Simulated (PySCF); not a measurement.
# CH₇BN₂: core binding energies at several levels of theory, part 2 of 2

PySCF 2.14.0. Atoms count from 0.

### Step 8. X-ray photoelectron lines: SCAN, X2C

Job settings and geometry (Å):

```
{"job": {"kind": "xps", "basis": "pcX-1"}, "charge": 0, "multiplicity": 1}
C     -1.094112    -0.834129    -0.083525
B      0.168020     0.127628     0.000710
N      1.419571    -0.400042     0.411127
N      0.032264     1.502349    -0.317717
H     -1.416860    -1.137586     0.926759
H     -0.859753    -1.761229    -0.631962
H     -1.960416    -0.367775    -0.577658
H      2.265185     0.145016     0.500821
H      1.544297    -1.375134     0.637712
H     -0.845513     1.901557    -0.613699
H      0.785016     2.174275    -0.269107
```

With the program's defaults for keys left out, this is: delta-SCF UKS SCAN, pcX-1 on the ionised atom, pcseg-1 elsewhere, spin-free X2C.

The log of the run:

```text
ground state, core basis on atom 0 (C), 101 functions
  cycle   1  E = -176.61792127  |g| = 6.72e-01
  cycle   2  E = -176.52699924  |g| = 9.05e-01
  cycle   3  E = -176.72494681  |g| = 3.78e-02
  cycle   4  E = -176.72511037  |g| = 2.79e-02
  cycle   5  E = -176.72529653  |g| = 3.87e-03
  cycle   6  E = -176.72529979  |g| = 1.20e-03
  cycle   7  E = -176.72529963  |g| = 5.36e-04
  cycle   8  E = -176.72529917  |g| = 1.42e-04
  E(ground) = -176.73530525 Eh
hole in C 1s of atom 0
  cycle   1  E = -165.53002856  |g| = 1.50e+00
  cycle   2  E = -165.10214184  |g| = 1.63e+00
  cycle   3  E = -166.04349953  |g| = 3.07e-01
  cycle   4  E = -166.07262658  |g| = 1.28e-01
  cycle   5  E = -166.07965723  |g| = 3.43e-02
  cycle   6  E = -166.08018096  |g| = 6.55e-03
  cycle   7  E = -166.08019050  |g| = 5.74e-03
  cycle   8  E = -166.08020834  |g| = 1.02e-03
  cycle   9  E = -166.08020937  |g| = 3.55e-04
  E(ion) = -166.08952942 Eh   <S^2> = 0.7660   hole on atom = 1.000   binding energy = 289.686 eV
ground state, core basis on atom 1 (B), 101 functions
  cycle   1  E = -176.72400442  |g| = 3.51e-02
  cycle   2  E = -176.72384513  |g| = 3.75e-02
  cycle   3  E = -176.72421494  |g| = 6.19e-03
  cycle   4  E = -176.72422266  |g| = 2.29e-03
  cycle   5  E = -176.72422379  |g| = 2.80e-04
  E(ground) = -176.73535666 Eh
hole in B 1s of atom 1
  cycle   1  E = -169.14799830  |g| = 1.18e+00
  cycle   2  E = -168.58539224  |g| = 1.48e+00
  cycle   3  E = -169.46401252  |g| = 3.96e-01
  cycle   4  E = -169.52573547  |g| = 1.81e-01
  cycle   5  E = -169.54043528  |g| = 3.11e-02
  cycle   6  E = -169.54088661  |g| = 1.23e-02
  cycle   7  E = -169.54093283  |g| = 1.32e-02
  cycle   8  E = -169.54103058  |g| = 5.96e-03
  cycle   9  E = -169.54105669  |g| = 3.05e-03
  cycle  10  E = -169.54107645  |g| = 8.93e-04
  cycle  11  E = -169.54107804  |g| = 1.42e-04
  E(ion) = -169.55380169 Eh   <S^2> = 0.7857   hole on atom = 1.000   binding energy = 195.420 eV
ground state, core basis on atom 2 (N), 101 functions
  cycle   1  E = -176.72501791  |g| = 3.62e-02
  cycle   2  E = -176.72461056  |g| = 5.43e-02
  cycle   3  E = -176.72523174  |g| = 5.14e-03
  cycle   4  E = -176.72523432  |g| = 3.54e-03
  cycle   5  E = -176.72523670  |g| = 4.34e-04
  E(ground) = -176.73335561 Eh
hole in N 1s of atom 2
  cycle   1  E = -161.17985810  |g| = 1.85e+00
  cycle   2  E = -160.74890030  |g| = 1.91e+00
  cycle   3  E = -161.80849917  |g| = 3.78e-01
  cycle   4  E = -161.83029610  |g| = 2.47e-01
  cycle   5  E = -161.85905335  |g| = 3.70e-02
  cycle   6  E = -161.85966645  |g| = 1.46e-02
  cycle   7  E = -161.85977904  |g| = 3.09e-03
  cycle   8  E = -161.85978526  |g| = 9.08e-04
  cycle   9  E = -161.85978588  |g| = 3.42e-04
  E(ion) = -161.86799933 Eh   <S^2> = 0.7634   hole on atom = 1.000   binding energy = 404.507 eV
```

It took 11 s on 1 thread of Arm Neoverse V1, shared host; peak memory 0.46 GiB.

Binding energies by hole, beside the orbital energy of the ground state; the difference holds orbital relaxation and, for a density functional, its self-interaction error:

```tsv
hole	stands for	environment	ΔSCF (eV)	−ε (eV)	⟨S²⟩
C1s on C0	C0	methyl carbon bonded to B	289.69	272.3	0.766
B1s on B1	B1	boron bonded to C, 2 N	195.42	179.2	0.786
N1s on N2	N2, N3	nitrogen bonded to B, 2 H	404.51	384.9	0.763
```

Each hole run stands for the others of its class of like atoms.

### Step 9. Core holes by ΔSCF: SCAN, X2C

Same as in step 8 but for these lines:

```diff
@@ -1,2 +1,2 @@
-{"job": {"kind": "xps", "basis": "pcX-1"}, "charge": 0, "multiplicity": 1}
+{"job": {"kind": "xps", "basis": "def2-TZVP"}, "charge": 0, "multiplicity": 1}
 C     -1.094112    -0.834129    -0.083525
```

With the program's defaults for keys left out, this is: delta-SCF UKS SCAN, def2-TZVP on the ionised atom, pcseg-1 elsewhere, spin-free X2C.

The log of the run:

```text
ground state, core basis on atom 0 (C), 108 functions
  cycle   1  E = -176.63225803  |g| = 6.79e-01
  cycle   2  E = -176.53550819  |g| = 9.20e-01
  cycle   3  E = -176.74222743  |g| = 3.53e-02
  cycle   4  E = -176.74238154  |g| = 2.58e-02
  cycle   5  E = -176.74253944  |g| = 4.81e-03
  cycle   6  E = -176.74254554  |g| = 8.98e-04
  cycle   7  E = -176.74254651  |g| = 3.34e-04
  E(ground) = -176.75295136 Eh
hole in C 1s of atom 0
  cycle   1  E = -165.54533201  |g| = 1.46e+00
  cycle   2  E = -165.14370752  |g| = 1.49e+00
  cycle   3  E = -166.03056973  |g| = 3.48e-01
  cycle   4  E = -166.07374750  |g| = 1.41e-01
  cycle   5  E = -166.08267551  |g| = 2.28e-02
  cycle   6  E = -166.08291401  |g| = 8.37e-03
  cycle   7  E = -166.08294055  |g| = 5.35e-03
  cycle   8  E = -166.08295608  |g| = 1.11e-03
  cycle   9  E = -166.08295684  |g| = 3.58e-04
  E(ion) = -166.09238935 Eh   <S^2> = 0.7649   hole on atom = 1.000   binding energy = 290.089 eV
ground state, core basis on atom 1 (B), 108 functions
  cycle   1  E = -176.74063812  |g| = 3.17e-02
  cycle   2  E = -176.74053566  |g| = 3.28e-02
  cycle   3  E = -176.74080703  |g| = 6.31e-03
  cycle   4  E = -176.74081599  |g| = 2.37e-03
  cycle   5  E = -176.74081755  |g| = 3.53e-04
  E(ground) = -176.75204617 Eh
hole in B 1s of atom 1
  cycle   1  E = -169.16265088  |g| = 1.15e+00
  cycle   2  E = -168.62664767  |g| = 1.39e+00
  cycle   3  E = -169.45887934  |g| = 4.18e-01
  cycle   4  E = -169.53382444  |g| = 1.62e-01
  cycle   5  E = -169.54589235  |g| = 2.79e-02
  cycle   6  E = -169.54631050  |g| = 8.84e-03
  cycle   7  E = -169.54637945  |g| = 5.85e-03
  cycle   8  E = -169.54642045  |g| = 3.87e-03
  cycle   9  E = -169.54643249  |g| = 3.65e-03
  cycle  10  E = -169.54644656  |g| = 8.92e-04
  cycle  11  E = -169.54644798  |g| = 1.64e-04
  E(ion) = -169.55995121 Eh   <S^2> = 0.7791   hole on atom = 1.000   binding energy = 195.707 eV
ground state, core basis on atom 2 (N), 108 functions
  cycle   1  E = -176.75521507  |g| = 1.58e-02
  cycle   2  E = -176.75516608  |g| = 2.02e-02
  cycle   3  E = -176.75524891  |g| = 3.72e-03
  cycle   4  E = -176.75525168  |g| = 1.39e-03
  cycle   5  E = -176.75525154  |g| = 1.15e-04
  E(ground) = -176.76383761 Eh
hole in N 1s of atom 2
  cycle   1  E = -161.20524215  |g| = 1.80e+00
  cycle   2  E = -160.80047647  |g| = 1.74e+00
  cycle   3  E = -161.80357622  |g| = 4.21e-01
  cycle   4  E = -161.84181033  |g| = 2.51e-01
  cycle   5  E = -161.87147364  |g| = 3.32e-02
  cycle   6  E = -161.87197549  |g| = 1.32e-02
  cycle   7  E = -161.87206835  |g| = 3.14e-03
  cycle   8  E = -161.87207442  |g| = 9.05e-04
  cycle   9  E = -161.87207561  |g| = 3.36e-04
  E(ion) = -161.88013025 Eh   <S^2> = 0.7629   hole on atom = 1.000   binding energy = 405.006 eV
```

It took 13 s on 1 thread of Arm Neoverse V1, shared host; peak memory 0.46 GiB.

Binding energies by hole, beside the orbital energy of the ground state; the difference holds orbital relaxation and, for a density functional, its self-interaction error:

```tsv
hole	stands for	environment	ΔSCF (eV)	−ε (eV)	⟨S²⟩
C1s on C0	C0	methyl carbon bonded to B	290.09	272.3	0.765
B1s on B1	B1	boron bonded to C, 2 N	195.71	179.3	0.779
N1s on N2	N2, N3	nitrogen bonded to B, 2 H	405.01	385.0	0.763
```

Each hole run stands for the others of its class of like atoms.

### Step 10. Core holes by ΔSCF: SCAN, non-relativistic

Same as in step 9 but for these lines:

```diff
@@ -1,2 +1,2 @@
-{"job": {"kind": "xps", "basis": "def2-TZVP"}, "charge": 0, "multiplicity": 1}
+{"job": {"kind": "xps", "x2c": false}, "charge": 0, "multiplicity": 1}
 C     -1.094112    -0.834129    -0.083525
```

With the program's defaults for keys left out, this is: delta-SCF UKS SCAN, pcX-2 on the ionised atom, pcseg-1 elsewhere, non-relativistic.

The log of the run:

```text
ground state, core basis on atom 0 (C), 122 functions
  cycle   1  E = -176.55686991  |g| = 6.77e-01
  cycle   2  E = -176.46196156  |g| = 9.16e-01
  cycle   3  E = -176.66561998  |g| = 3.58e-02
  cycle   4  E = -176.66574659  |g| = 2.75e-02
  cycle   5  E = -176.66592486  |g| = 5.13e-03
  cycle   6  E = -176.66593039  |g| = 1.06e-03
  cycle   7  E = -176.66593106  |g| = 3.94e-04
  E(ground) = -176.67594097 Eh
hole in C 1s of atom 0
  cycle   1  E = -165.47098780  |g| = 1.50e+00
  cycle   2  E = -165.02495819  |g| = 1.66e+00
  cycle   3  E = -165.98862389  |g| = 3.03e-01
  cycle   4  E = -166.01608896  |g| = 1.38e-01
  cycle   5  E = -166.02415011  |g| = 3.47e-02
  cycle   6  E = -166.02461881  |g| = 8.18e-03
  cycle   7  E = -166.02461778  |g| = 8.92e-03
  cycle   8  E = -166.02465726  |g| = 1.12e-03
  cycle   9  E = -166.02465843  |g| = 4.77e-04
  E(ion) = -166.03400362 Eh   <S^2> = 0.7662   hole on atom = 1.000   binding energy = 289.582 eV
ground state, core basis on atom 1 (B), 122 functions
  cycle   1  E = -176.66258539  |g| = 4.04e-02
  cycle   2  E = -176.66250337  |g| = 3.02e-02
  cycle   3  E = -176.66269997  |g| = 1.25e-02
  cycle   4  E = -176.66273800  |g| = 3.24e-03
  cycle   5  E = -176.66274020  |g| = 5.26e-04
  cycle   6  E = -176.66274140  |g| = 2.23e-04
  E(ground) = -176.67422791 Eh
hole in B 1s of atom 1
  cycle   1  E = -169.08595596  |g| = 1.18e+00
  cycle   2  E = -168.48369280  |g| = 1.53e+00
  cycle   3  E = -169.40824168  |g| = 3.92e-01
  cycle   4  E = -169.46726151  |g| = 1.83e-01
  cycle   5  E = -169.48208811  |g| = 3.24e-02
  cycle   6  E = -169.48256440  |g| = 1.11e-02
  cycle   7  E = -169.48262179  |g| = 1.01e-02
  cycle   8  E = -169.48267612  |g| = 5.55e-03
  cycle   9  E = -169.48269552  |g| = 3.15e-03
  cycle  10  E = -169.48271190  |g| = 1.21e-03
  cycle  11  E = -169.48271534  |g| = 3.02e-04
  E(ion) = -169.49541088 Eh   <S^2> = 0.7846   hole on atom = 1.000   binding energy = 195.346 eV
ground state, core basis on atom 2 (N), 122 functions
  cycle   1  E = -176.67961928  |g| = 4.57e-02
  cycle   2  E = -176.67956782  |g| = 2.13e-02
  cycle   3  E = -176.67954507  |g| = 2.35e-02
  cycle   4  E = -176.67966008  |g| = 1.54e-03
  cycle   5  E = -176.67966003  |g| = 2.77e-04
  E(ground) = -176.68777860 Eh
hole in N 1s of atom 2
  cycle   1  E = -161.13461035  |g| = 1.85e+00
  cycle   2  E = -160.68797763  |g| = 1.94e+00
  cycle   3  E = -161.77302964  |g| = 3.70e-01
  cycle   4  E = -161.79080429  |g| = 2.54e-01
  cycle   5  E = -161.82125802  |g| = 3.81e-02
  cycle   6  E = -161.82189077  |g| = 1.49e-02
  cycle   7  E = -161.82200488  |g| = 3.57e-03
  cycle   8  E = -161.82201377  |g| = 1.02e-03
  cycle   9  E = -161.82201381  |g| = 3.72e-04
  E(ion) = -161.82977851 Eh   <S^2> = 0.7639   hole on atom = 1.000   binding energy = 404.307 eV
```

It took 14 s on 1 thread of Arm Neoverse V1, shared host; peak memory 0.46 GiB.

The holes in one table. −ε is the ground-state orbital energy:

```tsv
hole	stands for	environment	ΔSCF (eV)	−ε (eV)	⟨S²⟩
C1s on C0	C0	methyl carbon bonded to B	289.58	272.3	0.766
B1s on B1	B1	boron bonded to C, 2 N	195.35	179.3	0.785
N1s on N2	N2, N3	nitrogen bonded to B, 2 H	404.31	384.9	0.764
```

Each hole run stands for the others of its class of like atoms.

### Step 11. Results

What follows sums up all 2 parts.

| quantity | value |
| --- | --- |
| point group | C1 |
| rotational constants (main isotopes) | 8.68, 7.94, 4.25 GHz |
| C1s binding energies, SCAN/pcX-2 | C0 289.69 eV |
| B1s binding energies, SCAN/pcX-2 | B1 195.39 eV |
| N1s binding energies, SCAN/pcX-2 | N2 404.52 eV |
| C1s binding energies, B3LYP/pcX-2 | C0 289.78 eV |
| B1s binding energies, B3LYP/pcX-2 | B1 195.71 eV |
| N1s binding energies, B3LYP/pcX-2 | N2 404.46 eV |
| C1s binding energies, PBE0/pcX-2 | C0 289.23 eV |
| B1s binding energies, PBE0/pcX-2 | B1 195.03 eV |
| N1s binding energies, PBE0/pcX-2 | N2 403.96 eV |
| C1s binding energies, PBE/pcX-2 | C0 288.85 eV |
| B1s binding energies, PBE/pcX-2 | B1 194.51 eV |
| N1s binding energies, PBE/pcX-2 | N2 403.63 eV |
| C1s binding energies, HF/pcX-2 | C0 289.58 eV |
| B1s binding energies, HF/pcX-2 | B1 195.68 eV |
| N1s binding energies, HF/pcX-2 | N2 404.16 eV |
| C1s binding energies, SCAN/pcX-1 | C0 289.69 eV |
| B1s binding energies, SCAN/pcX-1 | B1 195.42 eV |
| N1s binding energies, SCAN/pcX-1 | N2 404.51 eV |
| C1s binding energies, SCAN/def2-TZVP | C0 290.09 eV |
| B1s binding energies, SCAN/def2-TZVP | B1 195.71 eV |
| N1s binding energies, SCAN/def2-TZVP | N2 405.01 eV |
| C1s binding energies, SCAN/pcX-2, non-relativistic | C0 289.58 eV |
| B1s binding energies, SCAN/pcX-2, non-relativistic | B1 195.35 eV |
| N1s binding energies, SCAN/pcX-2, non-relativistic | N2 404.31 eV |

What this shows: Single values in the summary come from the first sound run of each kind (SCAN/pcX-2), which need not be the best level. The start of the PBE0/def2-SVP relaxation was shaken at random by about 0.01 Å, so part of the energy gained, and of the first lengths quoted, undoes that. Over 9 steps the energy fell by 0.167 eV; of the close pairs, N3–H10 changed most, 0.968 to 1.010 Å.
